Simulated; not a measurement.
# Ti2W: one candidate of a structure search, part 2 of 2

Aim: relax a trial structure of Ti2W and see where it ends.

DFT PBE, scalar-relativistic, plane waves, PAW. Earlier steps stand in the parts before.

### Step 4. Spin check on a coarse mesh

Input file input.yaml:

```yaml
crystal:
  lattice:
    - [2.856364216, 0.0, 0.0]
    - [-1.428182108, 2.4736839735, 0.0]
    - [0.0, 0.0, 14.2803005924]
  atoms:
    - { symbol: Ti, position: [0.3333333333, 0.6666666667, 0.0817689791], spin: 1.0 }
    - { symbol: Ti, position: [0.3333333333, 0.6666666667, 0.4182310209], spin: 1.0 }
    - { symbol: Ti, position: [0.6666666667, 0.3333333333, 0.5817689791], spin: 1.0 }
    - { symbol: Ti, position: [0.6666666667, 0.3333333333, 0.9182310209], spin: 1.0 }
    - { symbol: W, position: [0.3333333333, 0.6666666667, 0.75] }
    - { symbol: W, position: [0.6666666667, 0.3333333333, 0.25] }
basis:
  ecutwfc: 420
kpoints:
  mp_grid: { grid: [6, 6, 2] }
hamiltonian:
  xc: pbe
scf:
  occupations: { method: gaussian, width: 0.1 }
  lower_state_search: "off"
output:
  forces: true
  stress: true
  eigenvalues: true
  populations: true
magnetization:
  spin_polarized: true
```

Started as:

```
dft run input.yaml --threads 1 --pin off --max-ram 2560MiB --backend cpu --events-out ev --progress --plain --runs-dir out
```

The program printed, cut to the lines that bear on the results:

```text
[...]
SCF converged after 17 iterations
Magnetization: -0.0000 μB (38.0000 up, 38.0000 down)
Absolute magnetization: 0.0000 μB (∫|ρ↑−ρ↓|, with the PAW one-centre terms)
Spin contamination: 0.0000 ħ² per cell (⟨S²⟩ above its minimum at these occupations)
[...]
       -0.000000       0.000000      -0.197908
  P = ⅓ Tr σ = -0.2110 GPa (-2.110 kbar)
--- Band table (eV; the first three rows and the last of 28) ---
[...]
--- Löwdin populations: 6 sites ---
  site symbol       q [e]    m [muB]
     0     Ti     11.7917    -0.0000
     1     Ti     11.7917    -0.0000
     2     Ti     11.7917    -0.0000
     3     Ti     11.7917    -0.0000
     4      W     14.0331     0.0000
     5      W     14.0331     0.0000
  spilling = 0.010096 (of n_electrons = 76.000000)
```

It took 15 s on 1 thread of Intel Xeon Platinum 8259CL at 2.50GHz (Skylake/Cascade Lake), shared host; peak memory 0.49 GiB.

Site by site:

| atom | Löwdin electrons |
| --- | --- |
| Ti1 | 11.79 |
| Ti2 | 11.79 |
| Ti3 | 11.79 |
| Ti4 | 11.79 |
| W5 | 14.03 |
| W6 | 14.03 |

The Löwdin counts miss 0.77 of the 76 electrons, which the atomic orbitals do not span, so they are no charges.

The same cell is solved with trial moments on Ti. The largest site moment that stays is 0.00 μB and the cell's total 0.00 μB. The workflow keeps spin only above 0.25 μB on a site, so the next run goes without spin.

### Step 5. Full relaxation

The end of the coarse run is made exact in the group found at a tolerance of 0.06 Å and reduced to its primitive cell.

Input file input.yaml:

```yaml
crystal:
  lattice:
    - [2.856364216, 0.0, 0.0]
    - [-1.428182108, 2.4736839735, 0.0]
    - [0.0, 0.0, 14.2803005924]
  atoms:
    - { symbol: Ti, position: [0.3333333333, 0.6666666667, 0.0817689791] }
    - { symbol: Ti, position: [0.3333333333, 0.6666666667, 0.4182310209] }
    - { symbol: Ti, position: [0.6666666667, 0.3333333333, 0.5817689791] }
    - { symbol: Ti, position: [0.6666666667, 0.3333333333, 0.9182310209] }
    - { symbol: W, position: [0.3333333333, 0.6666666667, 0.75] }
    - { symbol: W, position: [0.6666666667, 0.3333333333, 0.25] }
basis:
  ecutwfc: 420
kpoints:
  mp_grid: { grid: [18, 18, 4] }
hamiltonian:
  xc: pbe
scf:
  occupations: { method: gaussian, width: 0.1 }
output:
  forces: true
  stress: true
  eigenvalues: true
relax:
  adjacent_minimum: "off"
  f_tol: 0.01
  max_steps: 80
  cell: { stress_tol: 0.05 }
```

Started as:

```
dft run input.yaml --threads 1 --pin off --max-ram 2560MiB --backend cpu --events-out ev --progress --plain --runs-dir out
```

The program printed:

```text
Warning: RAYON_NUM_THREADS=1 ignored (pool sized by the plan → 1); use --threads N
[... 9 set-up lines as earlier in the session ...]
Crystal: 6 atoms, lattice volume = 100.901 Å³
Basis set: ecut = 420 eV, 1991 PW (Γ), exchange–correlation on 40×40×192 points (8 copies of the dense FFT grid, shifted against one another)
Bands: 46, of which v1, the nominal top of the filled ones, is band 38 counted from 1 (37 counted from 0)
[... 1 set-up line as earlier in the session ...]
Space group: P63/mmc (ITA 194), of the structure as read, at distance tolerance 4.7e-5 Å
k-points: 111 of 1296
[... 8 set-up lines as earlier in the session ...]
SCF iter   1: F=—  HF=-30767.110826 eV  |F-HF|=—  |Δ(HF+E_count)|=         —  Δρ=7.17e-3  dr2=5.74e-2  ethr=1.77e-3  ⟨swp⟩=5.5  Hψ=20133  notcnv=0
preconditioner: auto → Kerker (q_TF=auto, 2.602 Å⁻¹)  [metal: Δε(μ)=0.001 eV  Ē_g=3.008 eV  σ=0.100 eV  W_gap=0.01  n_scr=28 (ndim 8)  ℏωp=19.6 eV  f_vac=0.000  D(μ)=8.57/eV (n_scr^D=94)]
SCF iter   2: F=—  HF=-30767.106026 eV  |F-HF|=—  |Δ(HF+E_count)|=   4.80e-3  Δρ=4.15e-3  dr2=1.94e-2  ethr=7.55e-5  ⟨swp⟩=1.4  Hψ=6069  notcnv=0
SCF iter   3: F=—  HF=-30767.102562 eV  |F-HF|=—  |Δ(HF+E_count)|=   3.46e-3  Δρ=6.94e-4  dr2=8.79e-4  ethr=2.56e-5  ⟨swp⟩=2.0  Hψ=6358  notcnv=0
SCF iter   4: F=—  HF=-30767.102433 eV  |F-HF|=—  |Δ(HF+E_count)|=   1.29e-4  Δρ=1.95e-4  dr2=4.50e-5  ethr=1.16e-6  ⟨swp⟩=2.1  Hψ=6090  notcnv=0
SCF iter   5: F=—  HF=-30767.102483 eV  |F-HF|=—  |Δ(HF+E_count)|=   5.03e-5  Δρ=5.31e-5  dr2=2.35e-6  ethr=5.92e-8  ⟨swp⟩=2.1  Hψ=6639  notcnv=0
SCF iter   6: F=—  HF=-30767.102483 eV  |F-HF|=—  |Δ(HF+E_count)|=   3.81e-8  Δρ=1.17e-5  dr2=1.37e-7  ethr=3.09e-9  ⟨swp⟩=2.1  Hψ=6815  notcnv=0
SCF iter   7: F=-30767.102483 eV  HF=-30767.102483 eV  |F-HF|=3.51e-9  |Δ(HF+E_count)|=   1.24e-8  Δρ=2.36e-6  dr2=5.50e-9  ethr=1.32e-10  ⟨swp⟩=7.7  Hψ=17421  notcnv=0
SCF 1 converged in 7 iterations: F = -30767.102483 eV  dr2 = 5.50e-9
relax step   1: F+E_penalty+E_count = -30767.10248277 eV  Δ(F+E_penalty+E_count) = +0.000e0 eV  max|allowed force component| = 1.321e-1 eV/Å  Δτ_max = 0.0000 Å  P = -0.416 GPa  Ω = 100.901 Å³  (7 SCF iters, dr2 threshold 1.00e-7 eV, accepted)
Crystal: 6 atoms, lattice volume = 100.472 Å³
Basis set: ecut = 420 eV, 1981 PW (Γ), exchange–correlation on 40×40×192 points (8 copies of the dense FFT grid, shifted against one another)
[... 2 set-up lines as earlier in the session ...]
iter 1 solved again at ethr=1.22e-3 eV; its pass at ethr=3.10e-3 eV (dr2=9.25e-1 eV) is discarded
SCF iter   1: F=—  HF=-30767.164403 eV  |F-HF|=—  |Δ(HF+E_count)|=         —  Δρ=1.14e-2  dr2=9.23e-1  ethr=1.22e-3  ⟨swp⟩=1.0  Hψ=27581  notcnv=0
preconditioner: auto → Kerker (q_TF=auto, 2.604 Å⁻¹)  [metal: Δε(μ)=0.005 eV  Ē_g=3.002 eV  σ=0.100 eV  W_gap=0.03  n_scr=30 (ndim 8)  ℏωp=19.6 eV  f_vac=0.000  D(μ)=9.30/eV (n_scr^D=108)]
SCF iter   2: F=—  HF=-30767.123919 eV  |F-HF|=—  |Δ(HF+E_count)|=   4.05e-2  Δρ=5.61e-3  dr2=2.47e-1  ethr=1.21e-3  ⟨swp⟩=1.0  Hψ=5111  notcnv=0
SCF iter   3: F=—  HF=-30767.105783 eV  |F-HF|=—  |Δ(HF+E_count)|=   1.81e-2  Δρ=8.23e-4  dr2=3.38e-3  ethr=3.26e-4  ⟨swp⟩=1.6  Hψ=5287  notcnv=0
SCF iter   4: F=—  HF=-30767.105427 eV  |F-HF|=—  |Δ(HF+E_count)|=   3.55e-4  Δρ=2.49e-4  dr2=8.18e-5  ethr=4.45e-6  ⟨swp⟩=2.0  Hψ=6407  notcnv=0
SCF iter   5: F=—  HF=-30767.105304 eV  |F-HF|=—  |Δ(HF+E_count)|=   1.23e-4  Δρ=5.90e-5  dr2=3.64e-6  ethr=1.08e-7  ⟨swp⟩=2.0  Hψ=6384  notcnv=0
SCF iter   6: F=-30767.105303 eV  HF=-30767.105304 eV  |F-HF|=7.54e-8  |Δ(HF+E_count)|=   5.87e-7  Δρ=1.24e-5  dr2=1.80e-7  ethr=7.89e-10  ⟨swp⟩=8.6  Hψ=22204  notcnv=0
the search or the solves at the SCF's close seem to have found levels that the self-consistency loop had missed (the run counts 2). By its estimate they hold under 1e-12 electrons; where the run keeps them, the occupations were computed again with them
SCF 2 converged in 6 iterations: F = -30767.105303 eV  dr2 = 1.80e-7
relax step   2: F+E_penalty+E_count = -30767.10530347 eV  Δ(F+E_penalty+E_count) = -2.821e-3 eV  max|allowed force component| = 1.682e-1 eV/Å  Δτ_max = 0.0273 Å  P = +0.238 GPa  Ω = 100.472 Å³  energy of the carried Pulay correction = +8.026e-5 eV  (6 SCF iters, dr2 threshold 6.00e-7 eV, accepted)
Crystal: 6 atoms, lattice volume = 100.608 Å³
iter 1 solved again at ethr=2.74e-4 eV; its pass at ethr=3.10e-3 eV (dr2=2.08e-1 eV) is discarded
SCF iter   1: F=—  HF=-30767.130826 eV  |F-HF|=—  |Δ(HF+E_count)|=         —  Δρ=5.46e-3  dr2=2.11e-1  ethr=2.74e-4  ⟨swp⟩=1.1  Hψ=24085  notcnv=0
preconditioner: auto → Kerker (q_TF=auto, 2.604 Å⁻¹)  [metal: Δε(μ)=0.005 eV  Ē_g=3.053 eV  σ=0.100 eV  W_gap=0.03  n_scr=28 (ndim 8)  ℏωp=19.6 eV  f_vac=0.000  D(μ)=8.11/eV (n_scr^D=94)]
SCF iter   2: F=—  HF=-30767.120733 eV  |F-HF|=—  |Δ(HF+E_count)|=   1.01e-2  Δρ=2.71e-3  dr2=5.87e-2  ethr=2.74e-4  ⟨swp⟩=1.0  Hψ=5106  notcnv=0
SCF iter   3: F=—  HF=-30767.115948 eV  |F-HF|=—  |Δ(HF+E_count)|=   4.79e-3  Δρ=3.97e-4  dr2=7.40e-4  ethr=7.73e-5  ⟨swp⟩=1.3  Hψ=5146  notcnv=0
SCF iter   4: F=—  HF=-30767.115823 eV  |F-HF|=—  |Δ(HF+E_count)|=   1.25e-4  Δρ=1.17e-4  dr2=1.52e-5  ethr=9.74e-7  ⟨swp⟩=2.0  Hψ=6425  notcnv=0
SCF iter   5: F=—  HF=-30767.115822 eV  |F-HF|=—  |Δ(HF+E_count)|=   1.01e-6  Δρ=3.29e-5  dr2=1.07e-6  ethr=2.00e-8  ⟨swp⟩=2.0  Hψ=6691  notcnv=0
SCF iter   6: F=-30767.115822 eV  HF=-30767.115822 eV  |F-HF|=1.26e-8  |Δ(HF+E_count)|=   1.76e-7  Δρ=6.49e-6  dr2=3.85e-8  ethr=7.89e-10  ⟨swp⟩=7.3  Hψ=19785  notcnv=0
SCF 3 converged in 6 iterations: F = -30767.115822 eV  dr2 = 3.85e-8
relax step   3: F+E_penalty+E_count = -30767.11582166 eV  Δ(F+E_penalty+E_count) = -1.052e-2 eV  max|allowed force component| = 7.046e-3 eV/Å  Δτ_max = 0.0153 Å  P = +0.018 GPa  Ω = 100.608 Å³  energy of the carried Pulay correction = +5.465e-5 eV  (6 SCF iters, dr2 threshold 6.00e-7 eV, accepted)
Crystal: 6 atoms, lattice volume = 100.628 Å³
iter 1 solved again at ethr=3.09e-7 eV; its pass at ethr=3.10e-3 eV (dr2=2.35e-4 eV) is discarded
SCF iter   1: F=—  HF=-30767.115895 eV  |F-HF|=—  |Δ(HF+E_count)|=         —  Δρ=2.15e-4  dr2=2.35e-4  ethr=3.09e-7  ⟨swp⟩=2.2  Hψ=23655  notcnv=0
preconditioner: auto → Kerker (q_TF=auto, 2.604 Å⁻¹)  [metal: Δε(μ)=0.000 eV  Ē_g=3.027 eV  σ=0.100 eV  W_gap=0.00  n_scr=28 (ndim 8)  ℏωp=19.6 eV  f_vac=0.000  D(μ)=8.29/eV (n_scr^D=94)]
SCF iter   2: F=—  HF=-30767.115888 eV  |F-HF|=—  |Δ(HF+E_count)|=   6.23e-6  Δρ=1.06e-4  dr2=6.19e-5  ethr=3.09e-7  ⟨swp⟩=1.0  Hψ=5106  notcnv=0
SCF iter   3: F=—  HF=-30767.115879 eV  |F-HF|=—  |Δ(HF+E_count)|=   9.59e-6  Δρ=1.81e-5  dr2=1.36e-6  ethr=8.15e-8  ⟨swp⟩=1.2  Hψ=5131  notcnv=0
SCF iter   4: F=—  HF=-30767.115873 eV  |F-HF|=—  |Δ(HF+E_count)|=   5.82e-6  Δρ=5.38e-6  dr2=3.66e-8  ethr=1.79e-9  ⟨swp⟩=1.8  Hψ=5809  notcnv=0
iter 5 did not close the SCF: its close was put off for the readings that it lacked (scf_convergence_deferred on its scf_iter line)
SCF iter   5: F=-30767.115873 eV  HF=-30767.115873 eV  |F-HF|=5.02e-10  |Δ(HF+E_count)|=   8.83e-9  Δρ=1.60e-6  dr2=2.07e-9  ethr=4.82e-11  ⟨swp⟩=2.5  Hψ=8777  notcnv=0
SCF iter   6: F=-30767.115873 eV  HF=-30767.115873 eV  |F-HF|=4.00e-11  |Δ(HF+E_count)|=  1.56e-10  Δρ=3.39e-7  dr2=1.18e-10  ethr=2.73e-12  ⟨swp⟩=2.0  Hψ=12838  notcnv=0
the search or the solves at the SCF's close seem to have found levels that the self-consistency loop had missed (the run counts 1). By its estimate they hold under 1e-12 electrons; where the run keeps them, the occupations were computed again with them
SCF 4 converged in 6 iterations: F = -30767.115873 eV  dr2 = 1.18e-10
relax step   4: F+E_penalty+E_count = -30767.11587292 eV  Δ(F+E_penalty+E_count) = -5.126e-5 eV  max|allowed force component| = 7.489e-4 eV/Å  Δτ_max = 0.0006 Å  P = -0.013 GPa  Ω = 100.628 Å³  energy of the carried Pulay correction = +5.093e-5 eV  (6 SCF iters, dr2 threshold 6.00e-8 eV, accepted)
Basis set: ecut = 420 eV, 1981 PW (Γ), exchange–correlation on 40×40×200 points (8 copies of the dense FFT grid, shifted against one another)
[... 1 set-up line as earlier in the session ...]
iter 1 solved again at ethr=3.41e-7 eV; its pass at ethr=3.10e-3 eV (dr2=2.59e-4 eV) is discarded
SCF iter   1: F=—  HF=-30767.115848 eV  |F-HF|=—  |Δ(HF+E_count)|=         —  Δρ=2.86e-5  dr2=5.47e-8  ethr=3.41e-7  ⟨swp⟩=3.1  Hψ=31757  notcnv=0
eigensolver tolerance schedule: the retry pair's looser diagonalisation over-reported the residual by 4727.01 of it (diagonalisation noise at 1.08 of the residual, at the tolerance the schedule requests for it); recorded, not acted on — ethr = c·dr2/N_el stays at c = 1.0e-1
preconditioner: auto → Kerker (q_TF=auto, 2.604 Å⁻¹)  [metal: Δε(μ)=0.000 eV  Ē_g=3.028 eV  σ=0.100 eV  W_gap=0.00  n_scr=28 (ndim 8)  ℏωp=19.6 eV  f_vac=0.000  D(μ)=8.28/eV (n_scr^D=94)]
SCF iter   2: F=—  HF=-30767.115820 eV  |F-HF|=—  |Δ(HF+E_count)|=   2.83e-5  Δρ=1.47e-5  dr2=1.44e-8  ethr=7.20e-11  ⟨swp⟩=3.0  Hψ=10357  notcnv=0
SCF iter   3: F=—  HF=-30767.115820 eV  |F-HF|=—  |Δ(HF+E_count)|=   2.72e-7  Δρ=9.27e-7  dr2=1.94e-10  ethr=1.89e-11  ⟨swp⟩=2.1  Hψ=8373  notcnv=0
iter 4 did not close the SCF: its close was put off for the readings that it lacked (scf_convergence_deferred on its scf_iter line)
SCF iter   4: F=-30767.115820 eV  HF=-30767.115820 eV  |F-HF|=7.28e-12  |Δ(HF+E_count)|=  4.04e-10  Δρ=2.22e-7  dr2=1.84e-11  ethr=1.00e-12  ⟨swp⟩=1.0  Hψ=5108  notcnv=0
iter 5 did not close the SCF: its close was put off for the readings that it lacked (scf_convergence_deferred on its scf_iter line)
SCF iter   5: F=-30767.115820 eV  HF=-30767.115820 eV  |F-HF|=7.28e-12  |Δ(HF+E_count)|=  3.64e-12  Δρ=3.77e-8  dr2=1.11e-12  ethr=1.00e-12  ⟨swp⟩=1.0  Hψ=5106  notcnv=0
iter 6 did not close the SCF: its close was put off for the readings that it lacked (scf_convergence_deferred on its scf_iter line)
SCF iter   6: F=-30767.115820 eV  HF=-30767.115820 eV  |F-HF|=0.00e0  |Δ(HF+E_count)|=  7.28e-12  Δρ=9.57e-9  dr2=1.01e-13  ethr=1.00e-12  ⟨swp⟩=1.0  Hψ=5106  notcnv=0
iter 7 did not close the SCF: its close was put off for the readings that it lacked (scf_convergence_deferred on its scf_iter line)
SCF iter   7: F=-30767.115820 eV  HF=-30767.115820 eV  |F-HF|=1.46e-11  |Δ(HF+E_count)|=  1.46e-11  Δρ=2.02e-9  dr2=5.64e-15  ethr=1.00e-12  ⟨swp⟩=1.0  Hψ=5106  notcnv=0
SCF iter   8: F=-30767.115820 eV  HF=-30767.115820 eV  |F-HF|=1.09e-11  |Δ(HF+E_count)|=  3.64e-12  Δρ=5.21e-10  dr2=3.46e-16  ethr=1.00e-12  ⟨swp⟩=1.1  Hψ=10759  notcnv=0
SCF 5 converged in 8 iterations: F = -30767.115820 eV  dr2 = 3.46e-16
relax step   5: F+E_penalty+E_count = -30767.11582026 eV  Δ(F+E_penalty+E_count) = +5.266e-5 eV  max|allowed force component| = 7.319e-4 eV/Å  Δτ_max = 0.0000 Å  P = -0.012 GPa  Ω = 100.628 Å³  stress off target by 1.81e-2 GPa  SCF on the basis re-selected at this cell (its energy is not comparable with the rows above)  (8 SCF iters)
basis re-selected at this cell: Δ(F+E_penalty+E_count) = +5.266e-5 eV, ΔP = +0.001 GPa vs the last step (what re-selecting the basis moved, of the pressure what is left beyond the Pulay correction that the steps carried, after the strain that the cell walked since its last selection, with what the two solves' SCF thresholds leave and, on support functions, any second-order correction that the steps lacked; it is no measure of the basis error at this ecutwfc). The dense FFT grid was sized anew with the basis: this SCF ran on 20×20×100 points, the steps before it on 20×20×96, so part of this shift can come from that change (see relax.cell in the input reference). This SCF's stress stands 1.81e-2 GPa from its target on what of the cell is left free (relax.cell.stress_tol is 5.00e-2 GPa) and its largest allowed force component is 7.32e-4 eV/Å (relax.f_tol is 1.00e-2 eV/Å): within both
SCF converged after 8 iterations
Free energy (F): -30767.115820 eV
Harris-Foulkes:  -30767.115820 eV  (|F-HF|=1.09e-11)
Internal energy: -30767.074413 eV  (E = F + TS)
E sigma→0 (E₀):  -30767.095117 eV
Entropy (-TS):   -0.041407 eV (-6.901 meV/atom)
Fermi energy:    16.241262 eV
--- Per-component energies (eV) ---
  E_band       = -817.045232
  E_kinetic    = 1988.367053
  E_local      = -4499.162945  (includes V_loc(G=0)·N_el)
  E_nonlocal   = 34.656813
  E_hartree    = 1778.446018
  E_xc         = -922.741125
  E_vxc        = -964.141469  (∫ρ·V_xc dr)
  E_paw        = -21315.504648  (= ΣΔE_a)
  E_vpaw       = -933.657101  (= ΣTr[D̂ρ^β])
  E_aug_tail   = 0.000380  (compensation charges beyond the density's cutoff)
  E_ewald      = -7831.135959
  E_smearing   = -0.041407  (= −TS)
  E_closure    = -0.000000  (closes the sum)
  Σ components = -30767.115820   (vs F -30767.115820, Δ=0.00e0)
--- Forces (eV/Å), atoms counted from 1 ---
  atom   1  Ti    -0.00000000    -0.00000000     0.00073189
  atom   2  Ti     0.00000000    -0.00000000    -0.00073189
  atom   3  Ti    -0.00000000     0.00000000     0.00073189
  atom   4  Ti    -0.00000000     0.00000000    -0.00073189
  atom   5  W      0.00000000    -0.00000000    -0.00000000
  atom   6  W      0.00000000     0.00000000     0.00000000
  max |Σ_I F_I| component: 1.85e-16 eV/Å
--- Stress (GPa, compression-positive) ---
       -0.018070       0.000000      -0.000000
        0.000000      -0.018070      -0.000000
       -0.000000      -0.000000      -0.000921
  P = ⅓ Tr σ = -0.0124 GPa (-0.124 kbar)
--- Band table (eV; the first three rows and the last of 111) ---
  k-point 0: bands = ["-57.4396", "-57.4396", "-40.4648", "-40.4645", "-40.3871", "-40.3868", "-21.7549", "-21.7542", "-21.1933", "-21.1933", "-21.1933", "-21.1933", "-16.9095", "-16.8891", "-16.5059", "-16.4856", "-16.3646", "-16.3646", "-16.3643", "-16.3643", "-16.3145", "-16.3145", "-16.3143", "-16.3143", "8.6564", "8.9438", "10.7957", "11.4003", "12.4813", "12.6181", "15.0764", "15.4103", "15.7599", "15.9974", "15.9974", "16.0410", "16.0410", "16.2708", "16.6362", "16.6591", "16.9136", "16.9136", "17.1144", "17.1144", "17.1908", "17.1908"]
  k-point 1: bands = ["-57.4396", "-57.4396", "-40.4647", "-40.4645", "-40.3870", "-40.3868", "-21.7548", "-21.7543", "-21.1933", "-21.1933", "-21.1933", "-21.1933", "-16.9066", "-16.8922", "-16.5028", "-16.4884", "-16.3645", "-16.3645", "-16.3643", "-16.3643", "-16.3145", "-16.3145", "-16.3143", "-16.3143", "8.6918", "8.8930", "10.8905", "11.3165", "12.4949", "12.5889", "15.1419", "15.3716", "15.8351", "16.0035", "16.0035", "16.0343", "16.0343", "16.2128", "16.6166", "16.6456", "16.9323", "16.9323", "17.0581", "17.0581", "17.2430", "17.2430"]
  k-point 2: bands = ["-57.4396", "-57.4396", "-40.4646", "-40.4646", "-40.3869", "-40.3869", "-21.7545", "-21.7545", "-21.1933", "-21.1933", "-21.1933", "-21.1933", "-16.8995", "-16.8995", "-16.4955", "-16.4955", "-16.3644", "-16.3644", "-16.3644", "-16.3644", "-16.3144", "-16.3144", "-16.3144", "-16.3144", "8.7850", "8.7850", "11.1086", "11.1086", "12.5345", "12.5345", "15.2695", "15.2695", "16.0186", "16.0186", "16.0186", "16.0186", "16.0292", "16.0292", "16.6184", "16.6184", "16.9845", "16.9845", "16.9845", "16.9845", "17.3100", "17.3100"]
  k-point 110: bands = ["-57.3552", "-57.3552", "-40.3038", "-40.3038", "-40.3038", "-40.3038", "-21.8355", "-21.8355", "-21.8304", "-21.8304", "-21.5946", "-21.5946", "-16.8411", "-16.8411", "-16.8380", "-16.8380", "-16.8320", "-16.8320", "-16.7196", "-16.7196", "-16.5380", "-16.5380", "-16.5321", "-16.5321", "13.6629", "13.6629", "14.1363", "14.1363", "14.2310", "14.2310", "14.3316", "14.3316", "14.3513", "14.3513", "14.8791", "14.8791", "15.7484", "15.7484", "15.8706", "15.8706", "16.2261", "16.2261", "17.2555", "17.2555", "17.7340", "17.7340"]
--- Relaxed structure (4 steps of the walk, 4 accepted, 1 SCFs on fresh bases) ---
  F+E_penalty+E_count = -30767.11582026 eV   max|allowed force component| = 7.319e-4 eV/Å   (the final SCF, on the basis selected at the relaxed cell)
  cell:  # Å, volume = 100.6283 Å³
    - [2.838937636825458, 0.0, -3.840363920064365e-34]
    - [-1.419468818412729, 2.4585921132506074, 1.9201819600321826e-34]
    - [-1.7722869520862104e-33, -4.923019311350585e-35, 14.417102038203883]
  atoms:
    - { symbol: Ti, position: [0.3333333333333333, 0.6666666666666666, 0.08088024804179209] }
    - { symbol: Ti, position: [0.3333333333333333, 0.6666666666666666, 0.41911975195820794] }
    - { symbol: Ti, position: [0.6666666666666666, 0.3333333333333333, 0.5808802480417923] }
    - { symbol: Ti, position: [0.6666666666666666, 0.3333333333333333, 0.919119751958208] }
    - { symbol: W, position: [0.3333333333333333, 0.6666666666666666, 0.7500000000000002] }
    - { symbol: W, position: [0.6666666666666666, 0.3333333333333333, 0.25000000000000006] }
```

It took 2.5 min on 1 thread of Intel Xeon Platinum 8259CL at 2.50GHz (Skylake/Cascade Lake), shared host; peak memory 0.71 GiB.

The steps of the relaxation:

| step | energy from step 1 (eV/cell) | largest force component (eV/Å) | pressure (GPa) | volume (Å³) |
| --- | --- | --- | --- | --- |
| 1 | 0.0000 | 0.1321 | -0.42 | 100.90 |
| 2 | -0.0028 | 0.1682 | 0.24 | 100.47 |
| 3 | -0.0133 | 0.0070 | 0.02 | 100.61 |
| 4 | -0.0134 | 0.0007 | -0.01 | 100.63 |
| 5 | -0.0133 | 0.0007 | -0.01 | 100.63 |

Step 1 is the start. Step 5 repeats the geometry before it on a plane-wave basis chosen anew for that cell, so its energy need not be comparable with the rows above.

|  | before | after | change |
| --- | --- | --- | --- |
| a (Å) | 2.856 | 2.839 | -0.6 % |
| b (Å) | 2.856 | 2.839 | -0.6 % |
| c (Å) | 14.280 | 14.417 | +1.0 % |
| volume (Å³/atom) | 16.82 | 16.77 | -0.3 % |
| shortest distance (Å) | 2.856 | 2.839 | -0.6 % |
| space group (0.01 Å) | P6_3/mmc | P6_3/mmc | same |

Forces and stress were held to the start's 24 operations: a distortion of lower symmetry was not tested.

### Step 6. What came out

This closing draws on all 2 parts. Changes of volume or cell count from the first structure of part 1.

| quantity | value |
| --- | --- |
| symmetry at the end (tolerance 0.05 Å) | space group P6_3/mmc (No. 194) |
| conventional cell | a = 2.839 Å, b = 2.839 Å, c = 14.417 Å, α = 90.00°, β = 90.00°, γ = 120.00° |
| volume | 16.77 Å³/atom |
| energy over the elements | +0.20 eV/atom |
| gap on the mesh | none (metal) |

In words: The space group P6_3/mmc (No. 194) is kept, and the volume per atom grows by 9.7 % from the first guess. With a positive formation energy it can't be a ground state. No finished test with a distortion of lower symmetry is shown, so the end may be a saddle point. Spin-orbit coupling is left out for W. Other magnetic orders were not searched.
